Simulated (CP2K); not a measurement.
**C6H2I2OS (SMILES O=C1C(I)=CC(=S)C=C1I), step by step**

Wanted: a structure relaxation (singlet C6H2I2OS, MNDOD), then energy and gradient (doublet C6H2I2OS−, MNDOD), then a geometry optimisation (doublet C6H2I2OS−, MNDOD), then energy and gradient (singlet C6H2I2OS, MNDOD) of C6H2I2OS. 

The results are computed with CP2K 2026.2.

4 further runs of the same task are left out: 1 that didn't finish, 3 set aside as unsound or not needed.

## (1) The molecule

C6H2I2OS has 12 atoms, charge 0, and is taken as a singlet. As SMILES, `O=C1C(I)=CC(=S)C=C1I`. Geometry: relaxed at GFN2-xTB. The run starts from this shape.

Bond lengths: O1–C2 1.210 Å, C2–C3 1.470 Å, C3–I4 2.092 Å, C3–C5 1.347 Å, C5–C6 1.432 Å, C6–S7 1.658 Å, C6–C8 1.432 Å, C2–C9 1.470 Å, C8–C9 1.347 Å, C9–I10 2.092 Å, C5–H11 1.080 Å, C8–H12 1.080 Å. Some angles: O1–C2–C3 122.9°, O1–C2–C9 122.9°, C3–C2–C9 114.1°, C2–C3–I4 114.2°, C2–C3–C5 122.9°, I4–C3–C5 123.0°, C3–C5–C6 120.7°, C5–C6–S7 120.6°, C5–C6–C8 118.7°, S7–C6–C8 120.6°.

## (2) A geometry optimisation at MNDOD (run 1)

File molecule.xyz:

```xyz
12

O      0.000000     2.613900     0.000000
C      0.000000     1.404010     0.000000
C      1.233730     0.604450     0.000000
I      2.990350     1.739850     0.000000
C      1.231990    -0.742200     0.000000
C      0.000000    -1.472180     0.000000
S      0.000000    -3.130470     0.000000
C     -1.231990    -0.742200     0.000000
C     -1.233730     0.604450     0.000000
I     -2.990350     1.739850     0.000000
H      2.151010    -1.309720     0.000000
H     -2.151010    -1.309720     0.000000
```

File run.inp:

```
&GLOBAL
  PROJECT run
  RUN_TYPE GEO_OPT
  PRINT_LEVEL LOW
&END

&FORCE_EVAL
  METHOD Quickstep
  &DFT
    ! Quickstep
    &QS
      METHOD MNDOD
      EPS_DEFAULT 1.0E-10
      &SE
        &COULOMB
          CUTOFF [angstrom] 50
          RC_RANGE [angstrom] 0
        &END
        &EXCHANGE
          CUTOFF [angstrom] 50
          RC_RANGE [angstrom] 0
        &END
      &END
    &END
    ! no periodic images
    &POISSON
      PERIODIC NONE
      POISSON_SOLVER ANALYTIC
    &END
    &SCF
      SCF_GUESS ATOMIC
      EPS_SCF 1.0E-06
      MAX_SCF 150
      &DIAGONALIZATION
        ALGORITHM STANDARD
      &END
      &MIXING
        METHOD DIRECT_P_MIXING
        ALPHA 0.4
      &END
    &END
    ! extra output
    &PRINT
      &MOMENTS
        PERIODIC F
        REFERENCE COM
        MAX_MOMENT 1
      &END
      &MULLIKEN OFF
      &END
      &HIRSHFELD OFF
      &END
    &END
  &END
  ! structure
  &SUBSYS
    ! vacuum box
    &CELL
      ABC 18 17.7 12
      PERIODIC NONE
    &END
    &TOPOLOGY
      COORD_FILE_NAME molecule.xyz
      COORD_FILE_FORMAT XYZ
      &CENTER_COORDINATES
      &END
    &END
  &END
&END

! ionic moves
&MOTION
  &GEO_OPT
    OPTIMIZER BFGS
    MAX_ITER 100
    MAX_FORCE 4.5E-04
    RMS_FORCE 3.0E-04
  &END
  ! extra output
  &PRINT
    &TRAJECTORY
      &EACH
        GEO_OPT 1
      &END
    &END
    &FORCES ON
      &EACH
        GEO_OPT 1
      &END
    &END
    &RESTART OFF
    &END
    &RESTART_HISTORY OFF
    &END
  &END
&END
```

The run is started by

```sh
$ OMP_NUM_THREADS=1 cp2k.psmp -i run.inp > run.out 2>&1
```

What it wrote:

```text
CP2K| version string:                                       CP2K version 2026.2
[...]
 GLOBAL| Method name                                                        CP2K
[...]
 GLOBAL| Run type                                                        GEO_OPT
[...]
                             - Atoms:                                         12
[...]
                             - Spherical basis functions:                     57
[...]
 Number of electrons:                                                         52
[...]
     1 P_Mix/Diag. 0.40E+00    0.0     0.86286489       -53.3487125223 -5.33E+01
[...]
  *** SCF run converged in    20 steps ***
[...]
 ENERGY| Total FORCE_EVAL ( QS ) energy [hartree]            -64.791370854246665
[...]
 OPT| Step number                                                              0
[...]
 OPT| Total energy [hartree]                                      -64.7913708542
[...]
 OPT| Step number                                                              6
[...]
 OPT| Total energy [hartree]                                      -64.8048229741
[...]
 OPT| Step number                                                              7
[...]
 OPT| Total energy [hartree]                                      -64.8048237672
[...]
 ***                    GEOMETRY OPTIMIZATION COMPLETED                      ***
[...]
    10 DIIS/Diag.  0.51E-07    0.0     0.00000020       -64.8048237672 -1.28E-12
  *** SCF run converged in    10 steps ***
  Core-core repulsion energy [eV]:                           5507.08653996430166
  Core Hamiltonian energy [eV]:                             -2826.95415832038225
  Two-electron integral energy [eV]:                        -8887.12263385978258
  Electronic energy [eV]:                                   -7270.51547525027399
  Total energy [eV]:                                        -1763.42893528597233
  Atomic reference energy [eV]:                              1766.26676124171695
  Heat of formation [kcal/mol]:                                65.44182637599657
[...]
 SE_DIPOLE| Moment [Debye]         -0.00000000       2.93911715       0.00000000
 SE_DIPOLE| Derivative [a.u.]       0.00000000       0.00000000       0.00000000
 ENERGY| Total FORCE_EVAL ( QS ) energy [hartree]            -64.804823767207736
[...]
```

Run time: 0.54 s. Hardware: 1 thread of Arm Neoverse V1, shared host.

Step by step:

```
step  energy from the first frame kept (eV)
   0                                 0.0000
   1                                -0.3302
   2                                -0.3542
   3                                -0.3624
   4                                -0.3648
   5                                -0.3659
   6                                -0.3661
   7                                -0.3661
```

After the run. Bond lengths: O1–C2 1.226 Å, C2–C3 1.504 Å, C3–I4 2.029 Å, C3–C5 1.359 Å, C5–C6 1.483 Å, C6–S7 1.628 Å, C6–C8 1.483 Å, C2–C9 1.504 Å, C8–C9 1.359 Å, C9–I10 2.029 Å, C5–H11 1.096 Å, C8–H12 1.096 Å. Some angles: O1–C2–C3 122.3°, O1–C2–C9 122.3°, C3–C2–C9 115.4°, C2–C3–I4 118.2°, C2–C3–C5 121.7°, I4–C3–C5 120.1°, C3–C5–C6 122.6°, C5–C6–S7 122.0°, C5–C6–C8 116.0°, S7–C6–C8 122.0°.

## (3) The doublet anion: energy and forces at MNDOD (run 2)

File molecule.xyz:

```xyz
12

O      9.000000    11.776871     6.000000
C      9.000000    10.550581     6.000000
C     10.271700     9.746899     6.000000
I     12.037047    10.747621     6.000000
C     10.257650     8.388094     6.000000
C      9.000000     7.602877     6.000000
S      9.000000     5.974662     6.000000
C      7.742350     8.388094     6.000000
C      7.728300     9.746899     6.000000
I      5.962953    10.747621     6.000000
H     11.191785     7.814616     6.000000
H      6.808215     7.814616     6.000000
```

File molecule.inp:

```
&GLOBAL
    PROJECT molecule
    RUN_TYPE ENERGY_FORCE
    PRINT_LEVEL MEDIUM
&END GLOBAL

&FORCE_EVAL
    METHOD Quickstep
    &DFT
        CHARGE -1
        MULTIPLICITY 2
        LSD T
        &QS
            METHOD MNDOD
            EPS_DEFAULT 1.0E-10
            &SE
                &COULOMB
                    CUTOFF [angstrom] 50
                    RC_RANGE [angstrom] 0
                &END COULOMB
                &EXCHANGE
                    CUTOFF [angstrom] 50
                    RC_RANGE [angstrom] 0
                &END EXCHANGE
            &END SE
        &END QS
        &POISSON
            PERIODIC NONE
            POISSON_SOLVER ANALYTIC
        &END POISSON
        &SCF
            SCF_GUESS ATOMIC
            EPS_SCF 1.0E-06
            MAX_SCF 50
            &OT ON
                MINIMIZER DIIS
                PRECONDITIONER FULL_ALL
            &END OT
            &OUTER_SCF
                EPS_SCF 1.0E-06
                MAX_SCF 8
            &END OUTER_SCF
        &END SCF
        &PRINT
            &MOMENTS
                PERIODIC F
                REFERENCE COM
                MAX_MOMENT 1
            &END MOMENTS
            &MO_CUBES
                NLUMO 3
                NHOMO -1
                WRITE_CUBE F
            &END MO_CUBES
            &HIRSHFELD OFF
            &END HIRSHFELD
        &END PRINT
    &END DFT
    &SUBSYS
        &CELL
            ABC [angstrom] 18.1 17.8 12
            PERIODIC NONE
        &END CELL
        &TOPOLOGY
            COORD_FILE_NAME molecule.xyz
            COORD_FILE_FORMAT XYZ
            &CENTER_COORDINATES
            &END CENTER_COORDINATES
        &END TOPOLOGY
    &END SUBSYS
    &PRINT
        &FORCES ON
        &END FORCES
    &END PRINT
&END FORCE_EVAL
```

The run is started by

```sh
$ OMP_NUM_THREADS=1 cp2k.psmp -i molecule.inp -o molecule.out
```

What it wrote, shortened:

```text
CP2K| version string:                                       CP2K version 2026.2
[...]
 GLOBAL| Method name                                                        CP2K
[...]
 GLOBAL| Run type                                                   ENERGY_FORCE
[...]
                             - Atoms:                                         12
[...]
                             - Spherical basis functions:                     57
[...]
 Number of electrons:                                                         27
[...]
     1 OT DIIS     0.15E+00    0.0     0.12541477       -55.4445162523 -5.54E+01
[...]
    22 OT DIIS     0.15E+00    0.0     0.00000076       -64.9218763325 -1.46E-09
  *** SCF run converged in    22 steps ***
  Core-core repulsion energy [eV]:                           5507.08606429990323
  Core Hamiltonian energy [eV]:                             -2873.52856986950883
  Two-electron integral energy [eV]:                        -8800.34318400427037
  Electronic energy [eV]:                                   -7273.70016187164401
  Total energy [eV]:                                        -1766.61409757174056
  Atomic reference energy [eV]:                              1766.26676124171695
  Heat of formation [kcal/mol]:                                -8.00976668687957
[...]
 SE_DIPOLE| Moment [Debye]          0.00015107      -4.66648414       0.00002053
 SE_DIPOLE| Derivative [a.u.]       0.00000000       0.00000000       0.00000000
 *** WARNING in qs_scf_post_se.F:140 :: Printing of MO cube files not ***
 *** implemented for Semi-Empirical method.                           ***
 ENERGY| Total FORCE_EVAL ( QS ) energy [hartree]            -64.921876333329635
[...]
```

It took 1.6 s on 1 thread of Arm Neoverse V1, shared host.

## (4) The doublet anion: a geometry optimisation at MNDOD (run 3)

molecule.xyz is that of step 3.

File run.inp:

```
&GLOBAL
    PROJECT_NAME run
    RUN_TYPE GEO_OPT
    PRINT_LEVEL LOW
&END GLOBAL

! ionic moves
&MOTION
    &GEO_OPT
        OPTIMIZER BFGS
        MAX_ITER 100
        MAX_FORCE 4.5E-04
        RMS_FORCE 3.0E-04
    &END GEO_OPT
    &PRINT
        &TRAJECTORY
            &EACH
                GEO_OPT 1
            &END EACH
        &END TRAJECTORY
        &FORCES ON
            &EACH
                GEO_OPT 1
            &END EACH
        &END FORCES
        &RESTART OFF
        &END RESTART
        &RESTART_HISTORY OFF
        &END RESTART_HISTORY
    &END PRINT
&END MOTION

&FORCE_EVAL
    METHOD QUICKSTEP
    &DFT
        CHARGE -1
        MULTIPLICITY 2
        UKS T
        ! Quickstep
        &QS
            METHOD MNDOD
            EPS_DEFAULT 1.0E-10
            &SE
                &COULOMB
                    CUTOFF [angstrom] 50
                    RC_RANGE [angstrom] 0
                &END COULOMB
                &EXCHANGE
                    CUTOFF [angstrom] 50
                    RC_RANGE [angstrom] 0
                &END EXCHANGE
            &END SE
        &END QS
        &POISSON
            PERIODIC NONE
            POISSON_SOLVER ANALYTIC
        &END POISSON
        &SCF
            SCF_GUESS ATOMIC
            EPS_SCF 1.0E-06
            MAX_SCF 50
            &OT ON
                MINIMIZER DIIS
                PRECONDITIONER FULL_ALL
            &END OT
            &OUTER_SCF
                EPS_SCF 1.0E-06
                MAX_SCF 8
            &END OUTER_SCF
        &END SCF
        &PRINT
            &MOMENTS
                PERIODIC F
                REFERENCE COM
                MAX_MOMENT 1
            &END MOMENTS
            &MULLIKEN OFF
            &END MULLIKEN
            &HIRSHFELD OFF
            &END HIRSHFELD
        &END PRINT
    &END DFT
    &SUBSYS
        &CELL
            ABC [angstrom] 18.1 17.8 12
            PERIODIC NONE
        &END CELL
        &TOPOLOGY
            COORD_FILE_NAME molecule.xyz
            COORD_FILE_FORMAT XYZ
            &CENTER_COORDINATES
            &END CENTER_COORDINATES
        &END TOPOLOGY
    &END SUBSYS
&END FORCE_EVAL
```

The run is started by

```sh
$ OMP_NUM_THREADS=1 cp2k.psmp -i run.inp > run.out 2>&1
```

What it wrote:

```text
CP2K| version string:                                       CP2K version 2026.2
[...]
 GLOBAL| Method name                                                        CP2K
[...]
 GLOBAL| Run type                                                        GEO_OPT
[...]
                             - Atoms:                                         12
[...]
                             - Spherical basis functions:                     57
[...]
 Number of electrons:                                                         27
[...]
     1 OT DIIS     0.15E+00    0.0     0.12541477       -55.4445162523 -5.54E+01
[...]
  *** SCF run converged in    22 steps ***
[...]
 ENERGY| Total FORCE_EVAL ( QS ) energy [hartree]            -64.921876333329635
[...]
 OPT| Step number                                                              0
[...]
 OPT| Total energy [hartree]                                      -64.9218763333
[...]
 OPT| Step number                                                              4
[...]
 OPT| Total energy [hartree]                                      -64.9279017793
[...]
 OPT| Step number                                                              5
[...]
 OPT| Total energy [hartree]                                      -64.9279033261
[...]
 ***                    GEOMETRY OPTIMIZATION COMPLETED                      ***
[...]
    12 OT DIIS     0.15E+00    0.0     0.00000089       -64.9279033230 -1.04E-08
  *** SCF run converged in    12 steps ***
  Core-core repulsion energy [eV]:                           5510.74448513131301
  Core Hamiltonian energy [eV]:                             -2873.37742599026569
  Two-electron integral energy [eV]:                        -8808.29031893064166
  Electronic energy [eV]:                                   -7277.52258545558561
  Total energy [eV]:                                        -1766.77810032427328
  Atomic reference energy [eV]:                              1766.26676124171695
  Heat of formation [kcal/mol]:                               -11.79176030586623
[...]
 SE_DIPOLE| Moment [Debye]          0.00000205      -3.96686046      -0.00000730
 SE_DIPOLE| Derivative [a.u.]       0.00000000       0.00000000       0.00000000
 ENERGY| Total FORCE_EVAL ( QS ) energy [hartree]            -64.927903323027309
[...]
```

Wall time 3.3 s (1 thread of Arm Neoverse V1, shared host).

The path in brief:

| step | energy from the first frame kept (eV) |
| --- | --- |
| 0 | 0.0000 |
| 1 | -0.1370 |
| 2 | -0.1606 |
| 3 | -0.1631 |
| 4 | -0.1640 |
| 5 | -0.1640 |
| 6 | -0.1640 |

After the run. Bond lengths: O1–C2 1.240 Å, C2–C3 1.482 Å, C3–I4 2.030 Å, C3–C5 1.379 Å, C5–C6 1.445 Å, C6–S7 1.686 Å, C6–C8 1.445 Å, C2–C9 1.482 Å, C8–C9 1.379 Å, C9–I10 2.030 Å, C5–H11 1.096 Å, C8–H12 1.096 Å. Some angles: O1–C2–C3 122.8°, O1–C2–C9 122.8°, C3–C2–C9 114.4°, C2–C3–I4 118.5°, C2–C3–C5 122.3°, I4–C3–C5 119.3°, C3–C5–C6 122.0°, C5–C6–S7 121.5°, C5–C6–C8 117.0°, S7–C6–C8 121.5°.

## (5) Energy and gradient at MNDOD (run 4)

File molecule.xyz:

```xyz
12

O      9.050000    11.824770     5.999998
C      9.050000    10.584941     6.000004
C     10.295713     9.781738     6.000000
I     12.075761    10.757235     6.000001
C     10.282464     8.402335     5.999994
C      9.050001     7.647579     6.000005
S      9.049999     5.961495     5.999996
C      7.817536     8.402335     5.999997
C      7.804287     9.781738     6.000001
I      6.024239    10.757235     6.000001
H     11.225524     7.844409     5.999999
H      6.874476     7.844410     6.000004
```

File gas.inp:

```
&GLOBAL
  PROJECT gas
  RUN_TYPE ENERGY_FORCE
  PRINT_LEVEL MEDIUM
&END GLOBAL
&FORCE_EVAL
  METHOD Quickstep
  &DFT
    &QS
      METHOD MNDOD
      EPS_DEFAULT 1.0E-10
      &SE
        &COULOMB
          CUTOFF [angstrom] 50
          RC_RANGE [angstrom] 0
        &END COULOMB
        &EXCHANGE
          CUTOFF [angstrom] 50
          RC_RANGE [angstrom] 0
        &END EXCHANGE
      &END SE
    &END QS
    &POISSON
      PERIODIC NONE
      POISSON_SOLVER ANALYTIC
    &END POISSON
    &SCF
      SCF_GUESS ATOMIC
      EPS_SCF 1.0E-06
      MAX_SCF 150
      &DIAGONALIZATION
        ALGORITHM STANDARD
      &END DIAGONALIZATION
      &MIXING
        METHOD DIRECT_P_MIXING
        ALPHA 0.4
      &END MIXING
    &END SCF
    &PRINT
      &MOMENTS
        PERIODIC F
        REFERENCE COM
        MAX_MOMENT 1
      &END MOMENTS
      &MO ON
        ENERGIES T
        OCCUPATION_NUMBERS T
        NDIGITS 6
        &EACH
          QS_SCF 0
        &END EACH
        ADD_LAST NUMERIC
      &END MO
      &HIRSHFELD OFF
      &END HIRSHFELD
    &END PRINT
  &END DFT
  &SUBSYS
    &CELL
      ABC 18.1 17.9 12
      PERIODIC NONE
    &END CELL
    &TOPOLOGY
      COORD_FILE_NAME molecule.xyz
      COORD_FILE_FORMAT XYZ
      &CENTER_COORDINATES
      &END CENTER_COORDINATES
    &END TOPOLOGY
  &END SUBSYS
  &PRINT
    &FORCES ON
    &END FORCES
  &END PRINT
&END FORCE_EVAL
```

The run is started by

```sh
$ OMP_NUM_THREADS=1 cp2k.psmp gas.inp > gas.out
```

What it wrote:

```text
CP2K| version string:                                       CP2K version 2026.2
[...]
 GLOBAL| Method name                                                        CP2K
[...]
 GLOBAL| Run type                                                   ENERGY_FORCE
[...]
                             - Atoms:                                         12
[...]
                             - Spherical basis functions:                     57
[...]
 Number of electrons:                                                         52
[...]
     1 P_Mix/Diag. 0.40E+00    0.0     0.85714790       -53.4943062515 -5.35E+01
[...]
    20 DIIS/Diag.  0.18E-06    0.0     0.00000059       -64.7986804635 -7.65E-12
  *** SCF run converged in    20 steps ***
  Core-core repulsion energy [eV]:                           5510.74420682208256
  Core Hamiltonian energy [eV]:                             -2826.57336143775319
  Two-electron integral energy [eV]:                        -8894.86522575089657
  Electronic energy [eV]:                                   -7274.00597431320148
  Total energy [eV]:                                        -1763.26176749111960
  Atomic reference energy [eV]:                              1766.26676124171695
  Heat of formation [kcal/mol]:                                69.29680761058152
[...]
 SE_DIPOLE| Moment [Debye]         -0.00000336       2.95718291      -0.00000875
 SE_DIPOLE| Derivative [a.u.]       0.00000000       0.00000000       0.00000000
 ENERGY| Total FORCE_EVAL ( QS ) energy [hartree]            -64.798680463518636
 FORCES| Atomic forces [hartree/bohr]
 FORCES|   Atom     x               y               z               |f|
 FORCES|      1  6.49458839E-09 -2.34116776E-02  6.39759356E-07   2.34116776E-02
 FORCES|      2 -2.47879890E-08  3.28591435E-02 -1.47469063E-06   3.28591436E-02
 FORCES|      3  1.75343929E-02 -2.29357918E-02 -2.49855580E-07   2.88704950E-02
 FORCES|      4 -8.96289289E-05 -1.26187405E-04 -3.15109458E-08   1.54779220E-04
 FORCES|      5  2.23322315E-02  3.17126439E-02  2.41908686E-06   3.87868580E-02
 FORCES|      6 -1.42341130E-06 -6.93990930E-02 -2.94019377E-06   6.93990930E-02
 FORCES|      7  1.65045510E-07  4.34237785E-02  8.02705042E-07   4.34237785E-02
 FORCES|      8 -2.23308810E-02  3.17124984E-02  2.24272542E-06   3.87859614E-02
 FORCES|      9 -1.75343022E-02 -2.29358494E-02 -1.07630318E-07   2.88704856E-02
 FORCES|     10  8.96203220E-05 -1.26176038E-04 -1.41138333E-08   1.54764967E-04
 FORCES|     11  2.93773615E-04 -3.86477442E-04 -6.60083004E-07   4.85456678E-04
 FORCES|     12 -2.93929515E-04 -3.86811722E-04 -6.26198601E-07   4.85817106E-04
 FORCES| Sum     6.59194921E-16 -2.38697950E-15 -3.28225267E-21
[...]
```

Run time: 0.28 s. Hardware: 1 thread of Arm Neoverse V1, shared host.

## (6) Results

| quantity | value |
| --- | --- |
| run 1, MNDOD: total energy at the end | -64.80482 Eh |
| run 1, MNDOD: dipole moment | 2.94 D |
| run 1, MNDOD: heat of formation | 65.4 kcal/mol |
| doublet anion, run 2: total energy | -64.92188 Eh |
| doublet anion, run 2: heat of formation at this unrelaxed shape | -8.0 kcal/mol |
| doublet anion, run 2: largest force on an atom | 3.679 eV/Å |
| doublet anion, run 3: total energy at the end | -64.92790 Eh |
| doublet anion, run 3: heat of formation | -11.8 kcal/mol |
| run 4, MNDOD: total energy | -64.79868 Eh |
| run 4, MNDOD: dipole moment | 2.96 D |
| run 4, MNDOD: HOMO energy | -9.16 eV |
| run 4, MNDOD: heat of formation at this unrelaxed shape | 69.3 kcal/mol |
| run 4, MNDOD: largest force on an atom | 3.569 eV/Å |
| adiabatic electron affinity (to the doublet anion, no zero-point term) | 3.349 eV |

The adiabatic electron affinity (to the doublet anion, no zero-point term) is 3.35 eV (323 kJ/mol). The largest force (run 4, MNDOD) is 3.57 eV/Å: the shape isn't a stationary point for this species at this level. The optimisation (run 1, MNDOD) took 7 steps and changed the energy by -0.366 eV. 
